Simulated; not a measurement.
# VCO3: the cost of one run

Program: an electronic-structure code. Level of theory: DFT r2SCAN, scalar-relativistic, plane waves, PAW. These are calculated values, not measurements.

5 further runs of the same task are left out: 5 set aside as unsound or not needed. Runs told in other sessions of the task aren't counted.

## 1. Starting point

Symmetry: Pm-3m, No. 221, cubic system. Conventional cell: a = 4.040 Å, b = 4.040 Å, c = 4.040 Å, α = 90.00°, β = 90.00°, γ = 90.00°. Ta (site symmetry m-3m) is surrounded by 6 O at 2.02 Å. Sn (site symmetry m-3m) has 12 O at 2.86 Å in its first shell of neighbours. Around O (site symmetry 4/mmm) lie 2 Ta at 2.02 Å and 4 Sn at 2.86 Å.

Coordinates:

```cif
data_structure
_symmetry_space_group_name_H-M 'Pm-3m'
_symmetry_Int_Tables_number 221
_cell_length_a 4.0397
_cell_length_b 4.0397
_cell_length_c 4.0397
_cell_angle_alpha 90.000
_cell_angle_beta 90.000
_cell_angle_gamma 90.000
_cell_volume 65.92
loop_
_atom_site_label
_atom_site_type_symbol
_atom_site_symmetry_multiplicity
_atom_site_Wyckoff_symbol
_atom_site_fract_x
_atom_site_fract_y
_atom_site_fract_z
_atom_site_occupancy
Ta1 Ta 1 b 0.50000 0.50000 0.50000 1
Sn1 Sn 1 a 0.00000 0.00000 0.00000 1
O1 O 3 c 0.00000 0.50000 0.50000 1
```

This cell was relaxed beforehand with the same method: volume 13.18 Å³/atom, gap on the mesh none (metal).

## 2. Sn → C, Ta → V: the starting cell

VCO3 starts from the relaxed positions of TaSnO3, with all lengths scaled by 0.897, a guess from tabulated radii. Atoms that may carry a moment start with parallel spins.

## 3. Probe: one point at the start (VCO3)

The input, input.yaml:

```yaml
crystal:
  lattice:
    - [3.6251606232, 0.0, 0.0]
    - [0.0, 3.6251606232, 0.0]
    - [0.0, 0.0, 3.6251606232]
  atoms:
    - { symbol: V, position: [0.5, 0.5, 0.5], spin: 2.0 }
    - { symbol: C, position: [0.0, 0.0, 0.0] }
    - { symbol: O, position: [0.0, 0.5, 0.5] }
    - { symbol: O, position: [0.5, 0.0, 0.5] }
    - { symbol: O, position: [0.5, 0.5, 0.0] }
basis:
  ecutwfc: 500
kpoints:
  mp_grid: { grid: [6, 6, 6] }
hamiltonian:
  xc: r2scan
scf:
  occupations: { method: gaussian, width: 0.1 }
  lower_state_search: "off"
output:
  forces: true
  stress: true
  eigenvalues: true
  populations: true
magnetization:
  spin_polarized: true
```

Run with:

```console
> dft run input.yaml --threads 1 --pin off --max-ram 2560MiB --backend cpu --events-out ev --progress --plain --runs-dir out
```

Q: Estimate wall time and peak memory on 1 thread of Arm Neoverse V2, shared host.

About 20 s, with a peak of 0.41 GiB.
